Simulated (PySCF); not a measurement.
# CH9BSi2: core binding energies at several levels of theory

How much do the core binding energies of CH9BSi2 (`B[SiH2]C[SiH3]`) depend on the level of theory, and what does each level cost?

The runs use PySCF 2.14.0, with density-fitted response routines of our own; the level of theory stands in each step. All values are computed, except where a source is named. Atoms are numbered from 0 throughout.

### 1 Starting geometry

13 atoms, charge 0, multiplicity 1; geometry from: GFN2-xTB. The atoms were then displaced at random by about 0.01 Å, so the start is not that level's minimum.

Bonds of the start (Å): B0–Si1 1.95, Si1–C2 1.93, C2–Si3 1.88, B0–H4 1.20, B0–H5 1.14, Si1–H6 1.48, Si1–H7 1.48, C2–H8 1.06, C2–H9 1.09, Si3–H10 1.48, Si3–H11 1.49, Si3–H12 1.45.

### 2 Optimising the geometry at PBE0-D3(BJ)/def2-SVP

What the job is given:

```
{"job": {"xc": "PBE0", "basis": "def2-SVP", "d3": "d3bj", "grid": 1, "shake": 0.01, "kind": "geom"}, "charge": 0, "multiplicity": 1}
B      2.178700     0.561360    -0.653230
Si     1.002560    -0.912460    -0.143320
C     -0.850330    -0.657250    -0.623130
Si    -1.671690     0.792940     0.241510
H      1.751590     1.674920    -0.754150
H      3.291460     0.435440    -0.886510
H      1.394680    -2.218450    -0.723310
H      1.044410    -1.146720     1.313000
H     -0.901410    -0.510450    -1.675590
H     -1.380400    -1.574670    -0.386900
H     -1.658270     0.611420     1.707130
H     -3.104570     0.857040    -0.166480
H     -1.090920     2.069990    -0.120610
```

On the command line:

```bash
$ OMP_NUM_THREADS=1 python probes_run.py task.json out
```

This one command runs all jobs of the session in turn.

Log:

```text
step   0  E = -646.74008620  max force = 0.033823
step   1  E = -646.74740693  max force = 0.006458
step   2  E = -646.74767228  max force = 0.001713
step   3  E = -646.74771732  max force = 0.000575
step   4  E = -646.74774831  max force = 0.000796
step   5  E = -646.74777596  max force = 0.000857
step   6  E = -646.74780123  max force = 0.000874
step   7  E = -646.74783783  max force = 0.000912
step   8  E = -646.74787915  max force = 0.001374
step   9  E = -646.74793612  max force = 0.001582
step  10  E = -646.74801272  max force = 0.001326
step  11  E = -646.74807242  max force = 0.001664
step  12  E = -646.74811658  max force = 0.001079
step  13  E = -646.74815884  max force = 0.000608
step  14  E = -646.74817330  max force = 0.000426
optimisation converged
```

Wall time 58 s (1 thread of Arm Neoverse V1, shared host); peak memory 0.45 GiB.

Along the way:

| step | energy from step 0 (eV) | largest force component (eV/Å) |
| --- | --- | --- |
| 0 | 0.0000 | 1.7392 |
| 1 | -0.1992 | 0.3321 |
| 2 | -0.2064 | 0.0881 |
| 3 | -0.2077 | 0.0296 |
| 4 | -0.2085 | 0.0409 |
| 5 | -0.2092 | 0.0441 |
| 6 | -0.2099 | 0.0449 |
| 7 | -0.2109 | 0.0469 |
| 8 | -0.2121 | 0.0707 |
| 9 | -0.2136 | 0.0813 |
| 10 | -0.2157 | 0.0682 |
| 11 | -0.2173 | 0.0856 |
| 12 | -0.2185 | 0.0555 |
| 13 | -0.2197 | 0.0313 |
| 14 | -0.2201 | 0.0219 |

Close pairs (by a distance rule), those that changed most:

| bond | before (Å) | after (Å) | change (Å) |
| --- | --- | --- | --- |
| B0–H5 | 1.144 | 1.209 | +0.065 |
| B0–Si1 | 1.953 | 2.014 | +0.060 |
| Si3–H12 | 1.449 | 1.498 | +0.049 |
| Si1–C2 | 1.931 | 1.889 | -0.042 |
| C2–H8 | 1.064 | 1.104 | +0.040 |
| Si1–H7 | 1.476 | 1.501 | +0.025 |
| Si1–H6 | 1.482 | 1.506 | +0.024 |
| Si3–H10 | 1.477 | 1.495 | +0.019 |

The end geometry stands in the next job.

| at the end point | value |
| --- | --- |
| point group (found at 0.08 Å tolerance) | C1 |
| rotational constants (GHz, main isotopes) | 7.314, 2.173, 1.874 |
| dipole moment (D) | 0.72 |

### 3 X-ray photoelectron lines: SCAN, X2C

What the job is given:

```
{"job": {"kind": "xps"}, "charge": 0, "multiplicity": 1}
B      2.048016     0.637716    -0.847278
Si     0.912044    -0.907287    -0.232647
C     -0.927397    -0.722106    -0.620888
Si    -1.754564     0.694646     0.298020
H      1.651022     1.448009    -1.653139
H      3.185456     0.756123    -0.454802
H      1.470269    -2.115794    -0.936709
H      1.088966    -1.153452     1.236988
H     -1.039004    -0.552834    -1.705706
H     -1.456056    -1.659786    -0.380436
H     -1.801322     0.404057     1.764251
H     -3.150984     0.926837    -0.185474
H     -0.974840     1.958774     0.102039
```

Method: delta-SCF UKS SCAN, pcX-2 on the ionised atom, pcseg-1 elsewhere, spin-free X2C.

Log:

```text
ground state, core basis on atom 0 (B), 140 functions
  cycle   1  E = -648.31281423  |g| = 4.07e-01
  cycle   2  E = -648.26828994  |g| = 5.49e-01
  cycle   3  E = -648.35774411  |g| = 5.92e-02
  cycle   4  E = -648.35901534  |g| = 1.52e-02
  cycle   5  E = -648.35909556  |g| = 3.90e-03
  cycle   6  E = -648.35909942  |g| = 1.02e-03
  cycle   7  E = -648.35910103  |g| = 2.74e-04
  E(ground) = -648.42527363 Eh
hole in B 1s of atom 0
  cycle   1  E = -640.72858475  |g| = 1.14e+00
  cycle   2  E = -638.56414311  |g| = 1.91e+00
  cycle   3  E = -640.97750906  |g| = 4.33e-01
  cycle   4  E = -640.96389825  |g| = 4.53e-01
  cycle   5  E = -641.11543551  |g| = 2.00e-01
  cycle   6  E = -641.14690273  |g| = 5.40e-02
  cycle   7  E = -641.02589501  |g| = 3.06e-01
  cycle   8  E = -641.13482193  |g| = 1.30e-01
  cycle   9  E = -641.13180172  |g| = 1.39e-01
  cycle  10  E = -641.13670646  |g| = 1.22e-01
  cycle  11  E = -641.15048647  |g| = 2.05e-02
  cycle  12  E = -641.15084152  |g| = 1.07e-02
  cycle  13  E = -641.15091571  |g| = 7.05e-03
  cycle  14  E = -641.15094774  |g| = 2.71e-03
  cycle  15  E = -641.15095280  |g| = 2.16e-03
  cycle  16  E = -641.15095667  |g| = 7.51e-04
  cycle  17  E = -641.15095819  |g| = 5.39e-04
  cycle  18  E = -641.15095806  |g| = 1.30e-04
  E(ion) = -641.21718169 Eh   <S^2> = 1.1148   hole on atom = 1.000   binding energy = 196.142 eV
ground state, core basis on atom 1 (Si), 151 functions
  cycle   1  E = -648.46233174  |g| = 2.87e-01
  cycle   2  E = -648.46238824  |g| = 3.60e-02
  cycle   3  E = -648.46237132  |g| = 2.74e-02
  cycle   4  E = -648.46250625  |g| = 6.52e-03
  cycle   5  E = -648.46251891  |g| = 1.11e-03
  cycle   6  E = -648.46251870  |g| = 1.05e-04
  E(ground) = -648.48521411 Eh
hole in Si 1s of atom 1
  cycle   1  E = -579.54891365  |g| = 4.35e+00
  cycle   2  E = -579.72240029  |g| = 2.09e+00
  cycle   3  E = -580.33625472  |g| = 6.63e-01
  cycle   4  E = -580.58595934  |g| = 2.14e-01
  cycle   5  E = -580.61397546  |g| = 4.61e-02
  cycle   6  E = -580.61433101  |g| = 3.62e-02
  cycle   7  E = -580.61509501  |g| = 6.72e-03
  cycle   8  E = -580.61512038  |g| = 1.66e-03
  cycle   9  E = -580.61512164  |g| = 2.49e-04
  E(ion) = -580.64536038 Eh   <S^2> = 0.7523   hole on atom = 1.000   binding energy = 1846.016 eV
hole in Si 2p of atom 1
  cycle   1  E = -644.20827668  |g| = 1.23e+00
  cycle   2  E = -644.09830022  |g| = 1.07e+00
  cycle   3  E = -644.50986865  |g| = 2.03e-01
  cycle   4  E = -644.53628501  |g| = 6.23e-02
  cycle   5  E = -644.53819450  |g| = 2.95e-02
  cycle   6  E = -644.53870278  |g| = 6.93e-03
  cycle   7  E = -644.53872889  |g| = 1.68e-03
  cycle   8  E = -644.53873059  |g| = 2.73e-04
  E(ion) = -644.57266910 Eh   <S^2> = 0.7523   hole on atom = 1.002   binding energy = 106.466 eV
  2p3/2 = 106.277 eV   2p1/2 = 106.900 eV
ground state, core basis on atom 2 (C), 140 functions
  cycle   1  E = -648.36923412  |g| = 5.96e-02
  cycle   2  E = -648.36923220  |g| = 2.22e-02
  cycle   3  E = -648.36928463  |g| = 1.83e-02
  cycle   4  E = -648.36937296  |g| = 4.06e-03
  cycle   5  E = -648.36937738  |g| = 3.22e-04
  E(ground) = -648.43410043 Eh
hole in C 1s of atom 2
  cycle   1  E = -637.13063513  |g| = 1.51e+00
  cycle   2  E = -636.36354055  |g| = 1.86e+00
  cycle   3  E = -637.66700123  |g| = 3.34e-01
  cycle   4  E = -637.71402689  |g| = 8.33e-02
  cycle   5  E = -637.71733754  |g| = 2.01e-02
  cycle   6  E = -637.71757908  |g| = 6.08e-03
  cycle   7  E = -637.71760726  |g| = 1.50e-03
  cycle   8  E = -637.71760950  |g| = 7.32e-04
  cycle   9  E = -637.71761017  |g| = 2.74e-04
  E(ion) = -637.78021938 Eh   <S^2> = 0.7681   hole on atom = 1.000   binding energy = 289.907 eV
ground state, core basis on atom 3 (Si), 151 functions
  cycle   1  E = -648.46280977  |g| = 2.87e-01
  cycle   2  E = -648.46287907  |g| = 3.35e-02
  cycle   3  E = -648.46285633  |g| = 2.48e-02
  cycle   4  E = -648.46294678  |g| = 8.19e-03
  cycle   5  E = -648.46296828  |g| = 7.69e-04
  cycle   6  E = -648.46296963  |g| = 9.50e-05
  E(ground) = -648.48568260 Eh
hole in Si 1s of atom 3
  cycle   1  E = -579.54013990  |g| = 4.35e+00
  cycle   2  E = -579.74723971  |g| = 2.07e+00
  cycle   3  E = -580.35379278  |g| = 6.31e-01
  cycle   4  E = -580.57059232  |g| = 2.15e-01
  cycle   5  E = -580.59758692  |g| = 6.39e-02
  cycle   6  E = -580.59934834  |g| = 3.38e-02
  cycle   7  E = -580.59998744  |g| = 7.27e-03
  cycle   8  E = -580.60002044  |g| = 2.09e-03
  cycle   9  E = -580.60002329  |g| = 3.74e-04
  E(ion) = -580.63059648 Eh   <S^2> = 0.7524   hole on atom = 1.000   binding energy = 1846.431 eV
hole in Si 2p of atom 3
  cycle   1  E = -644.19882242  |g| = 1.23e+00
  cycle   2  E = -644.13501665  |g| = 1.03e+00
  cycle   3  E = -644.49932370  |g| = 1.92e-01
  cycle   4  E = -644.52133673  |g| = 7.13e-02
  cycle   5  E = -644.52387991  |g| = 3.43e-02
  cycle   6  E = -644.52457617  |g| = 6.61e-03
  cycle   7  E = -644.52460075  |g| = 1.94e-03
  cycle   8  E = -644.52460243  |g| = 2.93e-04
  E(ion) = -644.55854823 Eh   <S^2> = 0.7520   hole on atom = 1.003   binding energy = 106.863 eV
  2p3/2 = 106.660 eV   2p1/2 = 107.283 eV
```

Wall time 32 s (1 thread of Arm Neoverse V1, shared host); peak memory 0.49 GiB.

Binding energies by hole, beside the orbital energy of the ground state; the difference holds orbital relaxation and, for a density functional, its self-interaction error:

| hole | stands for | environment | ΔSCF (eV; 2p as the shell's mean) | −ε (eV) | ⟨S²⟩ |
| --- | --- | --- | --- | --- | --- |
| B1s on B0 | B0 | boron bonded to Si, 2 H | 196.14 (doubtful) | 180.7 | 1.115 |
| Si1s on Si1 | Si1 | silicon bonded to C, B, 2 H | 1846.02 | 1793.0 | 0.752 |
| Si2p on Si1 | Si1 | silicon bonded to C, B, 2 H | 106.48 | 95.9 | 0.752 |
| C1s on C2 | C2 | sp3 CH2 bonded to 2 Si | 289.91 | 273.5 | 0.768 |
| Si1s on Si3 | Si3 | silicon bonded to C, 3 H | 1846.43 | 1793.3 | 0.752 |
| Si2p on Si3 | Si3 | silicon bonded to C, 3 H | 106.87 | 96.1 | 0.752 |

Doubtful: the ion did not converge, its hole moved, or its ⟨S²⟩ is well above 0.75.

With the spin-orbit splitting: Si1 2p3/2 106.28, 2p1/2 106.90 eV; Si3 2p3/2 106.66, 2p1/2 107.28 eV. The table gives each 2p level as the mean over the whole 2p shell (two parts 2p3/2, one part 2p1/2), which differs a little from the single hole in the log.

### 4 X-ray photoelectron lines: B3LYP, X2C

Settings changed since step 3:

```diff
@@ -1,2 +1,2 @@
-{"job": {"kind": "xps"}, "charge": 0, "multiplicity": 1}
+{"job": {"kind": "xps", "xc": "B3LYP"}, "charge": 0, "multiplicity": 1}
 B      2.048016     0.637716    -0.847278
```

With the program's defaults for keys left out, this is: delta-SCF UKS B3LYP, pcX-2 on the ionised atom, pcseg-1 elsewhere, spin-free X2C.

Log:

```text
ground state, core basis on atom 0 (B), 140 functions
  cycle   1  E = -648.43474686  |g| = 3.36e-01
  cycle   2  E = -648.41824245  |g| = 4.09e-01
  cycle   3  E = -648.46434736  |g| = 4.56e-02
  cycle   4  E = -648.46500454  |g| = 1.09e-02
  cycle   5  E = -648.46504561  |g| = 2.01e-03
  cycle   6  E = -648.46504656  |g| = 4.14e-04
  E(ground) = -648.46448735 Eh
hole in B 1s of atom 0
  cycle   1  E = -640.82133582  |g| = 1.14e+00
  cycle   2  E = -638.79235079  |g| = 1.86e+00
  cycle   3  E = -641.08769156  |g| = 4.23e-01
  cycle   4  E = -641.23493979  |g| = 9.44e-02
  cycle   5  E = -641.23790912  |g| = 7.64e-02
  cycle   6  E = -641.24112187  |g| = 2.07e-02
  cycle   7  E = -641.24144878  |g| = 7.57e-03
  cycle   8  E = -641.24159920  |g| = 4.80e-03
  cycle   9  E = -641.24171472  |g| = 3.40e-03
  cycle  10  E = -641.24175555  |g| = 2.22e-03
  cycle  11  E = -641.24176105  |g| = 7.27e-04
  cycle  12  E = -641.24176207  |g| = 3.19e-04
  E(ion) = -641.24124889 Eh   <S^2> = 0.8775   hole on atom = 1.000   binding energy = 196.554 eV
ground state, core basis on atom 1 (Si), 151 functions
  cycle   1  E = -648.53843762  |g| = 1.63e-01
  cycle   2  E = -648.53853137  |g| = 3.21e-02
  cycle   3  E = -648.53857764  |g| = 1.66e-02
  cycle   4  E = -648.53861350  |g| = 2.20e-03
  cycle   5  E = -648.53861614  |g| = 4.81e-04
  E(ground) = -648.53827467 Eh
hole in Si 1s of atom 1
  cycle   1  E = -579.66354071  |g| = 4.39e+00
  cycle   2  E = -580.00788751  |g| = 2.00e+00
  cycle   3  E = -580.58145103  |g| = 5.51e-01
  cycle   4  E = -580.72902367  |g| = 1.78e-01
  cycle   5  E = -580.74800893  |g| = 3.66e-02
  cycle   6  E = -580.74865037  |g| = 1.45e-02
  cycle   7  E = -580.74876503  |g| = 1.62e-03
  cycle   8  E = -580.74876697  |g| = 2.08e-04
  E(ion) = -580.74847251 Eh   <S^2> = 0.7518   hole on atom = 1.000   binding energy = 1844.654 eV
hole in Si 2p of atom 1
  cycle   1  E = -644.29193687  |g| = 1.23e+00
  cycle   2  E = -644.29565372  |g| = 9.88e-01
  cycle   3  E = -644.61373238  |g| = 1.41e-01
  cycle   4  E = -644.62570071  |g| = 4.88e-02
  cycle   5  E = -644.62688489  |g| = 2.07e-02
  cycle   6  E = -644.62712983  |g| = 2.04e-03
  cycle   7  E = -644.62713194  |g| = 5.02e-04
  cycle   8  E = -644.62713152  |g| = 1.45e-04
  E(ion) = -644.62681227 Eh   <S^2> = 0.7523   hole on atom = 1.002   binding energy = 106.436 eV
  2p3/2 = 106.250 eV   2p1/2 = 106.869 eV
ground state, core basis on atom 2 (C), 140 functions
  cycle   1  E = -648.47271215  |g| = 4.30e-02
  cycle   2  E = -648.47269072  |g| = 1.89e-02
  cycle   3  E = -648.47272758  |g| = 1.58e-02
  cycle   4  E = -648.47279514  |g| = 2.09e-03
  cycle   5  E = -648.47279788  |g| = 1.03e-04
  E(ground) = -648.47259888 Eh
hole in C 1s of atom 2
  cycle   1  E = -637.24052166  |g| = 1.52e+00
  cycle   2  E = -636.63126604  |g| = 1.79e+00
  cycle   3  E = -637.78787190  |g| = 2.66e-01
  cycle   4  E = -637.81787983  |g| = 5.00e-02
  cycle   5  E = -637.81914857  |g| = 8.94e-03
  cycle   6  E = -637.81920531  |g| = 2.18e-03
  cycle   7  E = -637.81920920  |g| = 7.61e-04
  cycle   8  E = -637.81920958  |g| = 2.91e-04
  E(ion) = -637.81897454 Eh   <S^2> = 0.7601   hole on atom = 1.000   binding energy = 289.900 eV
ground state, core basis on atom 3 (Si), 151 functions
  cycle   1  E = -648.53932689  |g| = 1.64e-01
  cycle   2  E = -648.53941121  |g| = 3.68e-02
  cycle   3  E = -648.53945149  |g| = 2.26e-02
  cycle   4  E = -648.53953113  |g| = 6.72e-03
  cycle   5  E = -648.53954350  |g| = 5.81e-04
  cycle   6  E = -648.53954321  |g| = 5.37e-05
  E(ground) = -648.53908363 Eh
hole in Si 1s of atom 3
  cycle   1  E = -579.65482284  |g| = 4.39e+00
  cycle   2  E = -580.04617735  |g| = 1.97e+00
  cycle   3  E = -580.59347366  |g| = 5.15e-01
  cycle   4  E = -580.71444975  |g| = 1.75e-01
  cycle   5  E = -580.73196938  |g| = 4.76e-02
  cycle   6  E = -580.73320628  |g| = 1.11e-02
  cycle   7  E = -580.73327231  |g| = 1.88e-03
  cycle   8  E = -580.73327505  |g| = 2.64e-04
  E(ion) = -580.73289390 Eh   <S^2> = 0.7518   hole on atom = 1.000   binding energy = 1845.100 eV
hole in Si 2p of atom 3
  cycle   1  E = -644.28366765  |g| = 1.22e+00
  cycle   2  E = -644.32010051  |g| = 9.51e-01
  cycle   3  E = -644.60157517  |g| = 1.30e-01
  cycle   4  E = -644.61097684  |g| = 5.43e-02
  cycle   5  E = -644.61244643  |g| = 2.25e-02
  cycle   6  E = -644.61273790  |g| = 2.26e-03
  cycle   7  E = -644.61274033  |g| = 5.14e-04
  cycle   8  E = -644.61274020  |g| = 1.68e-04
  E(ion) = -644.61234167 Eh   <S^2> = 0.7523   hole on atom = 1.002   binding energy = 106.852 eV
  2p3/2 = 106.653 eV   2p1/2 = 107.272 eV
```

It took 35 s on 1 thread of Arm Neoverse V1, shared host; peak memory 0.58 GiB.

The holes in one table. −ε is the ground-state orbital energy:

| hole | stands for | environment | ΔSCF (eV; 2p as the shell's mean) | −ε (eV) | ⟨S²⟩ |
| --- | --- | --- | --- | --- | --- |
| B1s on B0 | B0 | boron bonded to Si, 2 H | 196.55 (doubtful) | 184.3 | 0.877 |
| Si1s on Si1 | Si1 | silicon bonded to C, B, 2 H | 1844.65 | 1802.5 | 0.752 |
| Si2p on Si1 | Si1 | silicon bonded to C, B, 2 H | 106.46 | 98.5 | 0.752 |
| C1s on C2 | C2 | sp3 CH2 bonded to 2 Si | 289.90 | 276.7 | 0.760 |
| Si1s on Si3 | Si3 | silicon bonded to C, 3 H | 1845.10 | 1802.8 | 0.752 |
| Si2p on Si3 | Si3 | silicon bonded to C, 3 H | 106.86 | 98.7 | 0.752 |

Doubtful: the ion did not converge, its hole moved, or its ⟨S²⟩ is well above 0.75.

With the spin-orbit splitting: Si1 2p3/2 106.25, 2p1/2 106.87 eV; Si3 2p3/2 106.65, 2p1/2 107.27 eV. The table gives each 2p level as the mean over the whole 2p shell (two parts 2p3/2, one part 2p1/2), which differs a little from the single hole in the log.

### 5 Core holes by ΔSCF: PBE0, X2C

Settings changed since step 4:

```diff
@@ -1,2 +1,2 @@
-{"job": {"kind": "xps", "xc": "B3LYP"}, "charge": 0, "multiplicity": 1}
+{"job": {"kind": "xps", "xc": "PBE0"}, "charge": 0, "multiplicity": 1}
 B      2.048016     0.637716    -0.847278
```

Level: delta-SCF UKS PBE0, pcX-2 on the ionised atom, pcseg-1 elsewhere, spin-free X2C.

Log:

```text
ground state, core basis on atom 0 (B), 140 functions
  cycle   1  E = -648.04435666  |g| = 2.81e-01
  cycle   2  E = -648.03814063  |g| = 3.15e-01
  cycle   3  E = -648.06522049  |g| = 3.46e-02
  cycle   4  E = -648.06559128  |g| = 8.29e-03
  cycle   5  E = -648.06561650  |g| = 1.34e-03
  cycle   6  E = -648.06561839  |g| = 2.86e-04
  E(ground) = -648.06515811 Eh
hole in B 1s of atom 0
  cycle   1  E = -640.44413994  |g| = 1.14e+00
  cycle   2  E = -638.55844672  |g| = 1.77e+00
  cycle   3  E = -640.70531113  |g| = 4.28e-01
  cycle   4  E = -640.85667470  |g| = 8.51e-02
  cycle   5  E = -640.86023330  |g| = 6.57e-02
  cycle   6  E = -640.86268755  |g| = 2.12e-02
  cycle   7  E = -640.86308351  |g| = 1.02e-02
  cycle   8  E = -640.86334969  |g| = 7.58e-03
  cycle   9  E = -640.86361499  |g| = 4.51e-03
  cycle  10  E = -640.86368829  |g| = 2.66e-03
  cycle  11  E = -640.86369525  |g| = 7.28e-04
  cycle  12  E = -640.86369763  |g| = 6.47e-04
  cycle  13  E = -640.86370000  |g| = 3.23e-04
  E(ion) = -640.86327717 Eh   <S^2> = 0.9260   hole on atom = 1.000   binding energy = 195.973 eV
ground state, core basis on atom 1 (Si), 151 functions
  cycle   1  E = -648.13875019  |g| = 2.07e-01
  cycle   2  E = -648.13880970  |g| = 2.22e-02
  cycle   3  E = -648.13882726  |g| = 1.36e-02
  cycle   4  E = -648.13885495  |g| = 1.81e-03
  cycle   5  E = -648.13885313  |g| = 3.99e-04
  E(ground) = -648.13858752 Eh
hole in Si 1s of atom 1
  cycle   1  E = -579.29464807  |g| = 4.39e+00
  cycle   2  E = -579.75138600  |g| = 1.87e+00
  cycle   3  E = -580.25370270  |g| = 4.81e-01
  cycle   4  E = -580.36559799  |g| = 1.49e-01
  cycle   5  E = -580.37901702  |g| = 2.76e-02
  cycle   6  E = -580.37938385  |g| = 1.08e-02
  cycle   7  E = -580.37944910  |g| = 1.24e-03
  cycle   8  E = -580.37944872  |g| = 2.20e-04
  E(ion) = -580.37922609 Eh   <S^2> = 0.7519   hole on atom = 1.000   binding energy = 1843.826 eV
hole in Si 2p of atom 1
  cycle   1  E = -643.90494987  |g| = 1.22e+00
  cycle   2  E = -643.95936794  |g| = 9.10e-01
  cycle   3  E = -644.22840659  |g| = 1.26e-01
  cycle   4  E = -644.23810855  |g| = 4.14e-02
  cycle   5  E = -644.23899642  |g| = 1.59e-02
  cycle   6  E = -644.23914214  |g| = 1.87e-03
  cycle   7  E = -644.23914371  |g| = 5.29e-04
  cycle   8  E = -644.23914462  |g| = 1.64e-04
  E(ion) = -644.23889417 Eh   <S^2> = 0.7528   hole on atom = 1.002   binding energy = 106.116 eV
  2p3/2 = 105.930 eV   2p1/2 = 106.546 eV
ground state, core basis on atom 2 (C), 140 functions
  cycle   1  E = -648.07392985  |g| = 5.79e-02
  cycle   2  E = -648.07392020  |g| = 1.45e-02
  cycle   3  E = -648.07390955  |g| = 1.61e-02
  cycle   4  E = -648.07397965  |g| = 1.11e-03
  cycle   5  E = -648.07398088  |g| = 6.40e-05
  E(ground) = -648.07384527 Eh
hole in C 1s of atom 2
  cycle   1  E = -636.85808909  |g| = 1.52e+00
  cycle   2  E = -636.38863589  |g| = 1.67e+00
  cycle   3  E = -637.40779840  |g| = 2.56e-01
  cycle   4  E = -637.43606766  |g| = 4.46e-02
  cycle   5  E = -637.43708643  |g| = 7.92e-03
  cycle   6  E = -637.43713115  |g| = 2.22e-03
  cycle   7  E = -637.43713740  |g| = 8.35e-04
  cycle   8  E = -637.43713873  |g| = 2.81e-04
  E(ion) = -637.43695984 Eh   <S^2> = 0.7635   hole on atom = 1.000   binding energy = 289.444 eV
ground state, core basis on atom 3 (Si), 151 functions
  cycle   1  E = -648.13938472  |g| = 2.08e-01
  cycle   2  E = -648.13942067  |g| = 2.92e-02
  cycle   3  E = -648.13939858  |g| = 2.53e-02
  cycle   4  E = -648.13953795  |g| = 5.17e-03
  cycle   5  E = -648.13954468  |g| = 3.38e-04
  E(ground) = -648.13915227 Eh
hole in Si 1s of atom 3
  cycle   1  E = -579.28643974  |g| = 4.38e+00
  cycle   2  E = -579.78632201  |g| = 1.84e+00
  cycle   3  E = -580.26228177  |g| = 4.46e-01
  cycle   4  E = -580.35204622  |g| = 1.46e-01
  cycle   5  E = -580.36431053  |g| = 3.60e-02
  cycle   6  E = -580.36502111  |g| = 8.35e-03
  cycle   7  E = -580.36505919  |g| = 1.39e-03
  cycle   8  E = -580.36506106  |g| = 2.55e-04
  E(ion) = -580.36475567 Eh   <S^2> = 0.7519   hole on atom = 1.000   binding energy = 1844.235 eV
hole in Si 2p of atom 3
  cycle   1  E = -643.89709020  |g| = 1.22e+00
  cycle   2  E = -643.98045215  |g| = 8.75e-01
  cycle   3  E = -644.21685242  |g| = 1.16e-01
  cycle   4  E = -644.22431159  |g| = 4.59e-02
  cycle   5  E = -644.22539082  |g| = 1.79e-02
  cycle   6  E = -644.22557517  |g| = 1.99e-03
  cycle   7  E = -644.22557712  |g| = 5.52e-04
  cycle   8  E = -644.22557683  |g| = 1.88e-04
  E(ion) = -644.22525147 Eh   <S^2> = 0.7528   hole on atom = 1.002   binding energy = 106.503 eV
  2p3/2 = 106.304 eV   2p1/2 = 106.920 eV
```

It took 33 s on 1 thread of Arm Neoverse V1, shared host; peak memory 0.55 GiB.

Binding energies by hole, beside the orbital energy of the ground state; the difference holds orbital relaxation and, for a density functional, its self-interaction error:

| hole | stands for | environment | ΔSCF (eV; 2p as the shell's mean) | −ε (eV) | ⟨S²⟩ |
| --- | --- | --- | --- | --- | --- |
| B1s on B0 | B0 | boron bonded to Si, 2 H | 195.97 (doubtful) | 185.3 | 0.926 |
| Si1s on Si1 | Si1 | silicon bonded to C, B, 2 H | 1843.83 | 1806.3 | 0.752 |
| Si2p on Si1 | Si1 | silicon bonded to C, B, 2 H | 106.14 | 99.2 | 0.753 |
| C1s on C2 | C2 | sp3 CH2 bonded to 2 Si | 289.44 | 278.2 | 0.764 |
| Si1s on Si3 | Si3 | silicon bonded to C, 3 H | 1844.24 | 1806.5 | 0.752 |
| Si2p on Si3 | Si3 | silicon bonded to C, 3 H | 106.51 | 99.4 | 0.753 |

Doubtful: the ion did not converge, its hole moved, or its ⟨S²⟩ is well above 0.75.

With the spin-orbit splitting: Si1 2p3/2 105.93, 2p1/2 106.55 eV; Si3 2p3/2 106.30, 2p1/2 106.92 eV. The table gives each 2p level as the mean over the whole 2p shell (two parts 2p3/2, one part 2p1/2), which differs a little from the single hole in the log.

(Continued in part 2 of 3.)
